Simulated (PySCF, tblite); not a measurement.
# C4H8BrNSi: geometry, infrared bands and NMR shifts

What infrared bands and NMR shifts should C4H8BrNSi (`N#CC[C@@H]([SiH3])CBr`) show?

Computed with tblite 0.8.0 and PySCF 2.14.0, with density-fitted response routines of our own, on a single molecule in the gas phase. Atoms are numbered from 0 throughout.

## (1) The molecule as given

15 atoms, charge 0, multiplicity 1; geometry from: force field or distance geometry start.

Bonds of the start (Å): N0–C1 1.17, C1–C2 1.46, C2–C3 1.56, C3–Si4 1.93, C3–C5 1.53, C5–Br6 1.96, C2–H7 1.09, C2–H8 1.10, C3–H9 1.09, Si4–H10 1.49, Si4–H11 1.48, Si4–H12 1.48, C5–H13 1.09, C5–H14 1.10.

## (2) Optimising the geometry with GFN2-xTB

Job settings and geometry (Å):

```
{"job": {"kind": "relax", "xc": "GFN2-xTB", "basis": "xTB"}, "charge": 0, "multiplicity": 1}
N      2.504200     0.111400     1.718400
C      1.865500    -0.343300     0.849100
C      1.063900    -0.921700    -0.222400
C     -0.271000    -0.148200    -0.481500
Si    -1.539900    -0.400900     0.951400
C     -0.083600     1.333300    -0.796100
Br     0.810400     1.572400    -2.518400
H      0.848800    -1.965500     0.009300
H      1.657500    -0.936900    -1.143200
H     -0.752800    -0.636000    -1.334100
H     -2.844000     0.171900     0.523200
H     -1.688900    -1.855400     1.205200
H     -1.062900     0.294300     2.171400
H     -1.030100     1.856900    -0.905800
H      0.518700     1.875600    -0.048500
```

Started as:

```sh
$ OMP_NUM_THREADS=1 python probes_run.py task.json out
```

The driver reads the jobs from task.json and runs them one after another.

**Question.** This job is followed by: GFN2-xTB harmonic vibrations, gas phase; GIAO PBE0/pcSseg-1 NMR shielding, non-relativistic, gas phase. Predict these results of the whole session: strongest single infrared mode (GFN2-xTB); zero-point energy (GFN2-xTB); 13C shifts against TMS (PBE0/pcSseg-1); 1H shifts against TMS (PBE0/pcSseg-1, means over atoms taken as alike); 15N shifts against NH3 (PBE0/pcSseg-1); 29Si shifts against TMS (PBE0/pcSseg-1); 79Br shifts against HBr (PBE0/pcSseg-1).

**Answer**, as computed:

| quantity | value |
| --- | --- |
| strongest single infrared mode (GFN2-xTB) | 788 cm⁻¹, 471 km/mol |
| zero-point energy (GFN2-xTB) | 66.2 kcal/mol |
| 13C shifts against TMS (PBE0/pcSseg-1) | 122.2, 49.2, 28.1, 18.7 ppm |
| 1H shifts against TMS (PBE0/pcSseg-1, means over atoms taken as alike) | 4.06, 3.92, 3.87, 3.54, 2.29, 1.48 ppm |
| 15N shifts against NH3 (PBE0/pcSseg-1) | 306.0 ppm |
| 29Si shifts against TMS (PBE0/pcSseg-1) | -67.1 ppm |
| 79Br shifts against HBr (PBE0/pcSseg-1) | 325 ppm |

**Reading.** Over 59 steps the energy fell by 0.152 eV; of the close pairs, C2–C3 changed most, 1.564 to 1.536 Å. All 39 modes are real, so the xTB geometry is a minimum. The strongest single mode, at 788 cm⁻¹, is carried by H10, H11, H12, Si4. GFN2-xTB is a fitted tight-binding method: band positions and strengths are rough. Its intensities can rank the bands wrongly. C5 stands next to heavy halogen, whose spin-orbit shielding this run leaves out, so the computed shift lies too far downfield, most of all for carbon beside Br or I. C1 (nitrile carbon) lies farthest downfield among carbon, at 122.2 ppm; this is the usual window of a C≡N carbon, which has no attached hydrogen. At PBE0/pcSseg-1: The largest span, 1340 ppm, is at Br6, where the paramagnetic term is -825 ppm. Spin-orbit coupling is left out, which matters for shieldings and couplings at and beside the heavy atoms.

Wall-clock, with 15 atoms in the input: PBE0/pcSseg-1 NMR shielding in PySCF, 61 s, on one thread of Arm Neoverse N1. Time covers all that its run computed. The hosts were shared with other jobs, which can slow a run.
